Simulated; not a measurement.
**MgGaF5: relaxing cell and atoms at 5 GPa**

All numbers below are computed with an electronic-structure code (DFT, PBE, no spin polarisation, plane waves, PAW).

**1. The cell**

Symmetry: Immm, No. 71, orthorhombic system. Conventional cell: a = 3.599 Å, b = 6.220 Å, c = 7.383 Å, α = 90.00°, β = 90.00°, γ = 90.00°. Mg (site symmetry mmm) has 2 F at 1.92 Å as nearest neighbours. Around Ga (site symmetry mmm) lie 6 F at 1.77 to 1.80 Å. F (site symmetry mm2) is surrounded by 1 Ga at 1.77 Å and 1 Mg at 1.92 Å. F (site symmetry mmm) has 2 Ga at 1.80 Å as nearest neighbours. Around F (site symmetry m2m) lie 1 Ga at 1.80 Å.

The coordinates stand in the input below.

It starts from an earlier solution of the starting cell (checkpoint.read).

**2. The walk to rest**

Contents of input.yaml:

```yaml
crystal:
  lattice:
    - [0.0, 0.0, 3.599109]
    - [3.69155, -3.109984, 1.799554]
    - [3.69155, 3.109984, -1.799554]
  atoms:
    - { symbol: Mg, position: [0.0, 0.0, 0.0] }
    - { symbol: Ga, position: [0.0, 0.5, 0.5] }
    - { symbol: F, position: [0.0, 0.74, 0.74] }
    - { symbol: F, position: [0.0, 0.26, 0.26] }
    - { symbol: F, position: [0.5, 0.5, 0.5] }
    - { symbol: F, position: [0.71, 0.79, 0.21] }
    - { symbol: F, position: [0.29, 0.21, 0.79] }
  symmetry: { tolerance: 0.0003 }
kpoints:
  mp_grid: { grid: [6, 6, 6], shift: [0, 0, 0] }
magnetization:
  spin_polarized: false
scf:
  occupations: { method: fermi_dirac, width: 0.014 }
  lower_state_search: "off"
hamiltonian:
  pseudopotentials: { kind: paw }
  xc: pbe
basis:
  ecutwfc: 420
  fft_grid_basis: typed
relax:
  max_steps: 60
  cell: { p_target: 5.0 }
  f_tol: 0.03
output:
  forces: true
  stress: true
  eigenvalues: true
  bader: false
  populations: true
  elf: true
  write_potential: true
  volumetric_format: npy
  dos:
    e_range: [-12, 8]
    de: 0.05
    projected: { site_lists: { F: [F], Ga: [Ga], Mg: [Mg] } }
  write_density: true
checkpoint:
  read: saved_state
```

Command:

```bash
$ dft run input.yaml --threads 2 --pin off --max-ram 2560MiB --backend cpu --events-out ev --progress --plain --runs-dir out
```

Q: Estimate wall time and peak memory on 2 threads of AMD EPYC 7R43 (Zen 3), shared host.

About 31 s, with a peak of 0.48 GiB.
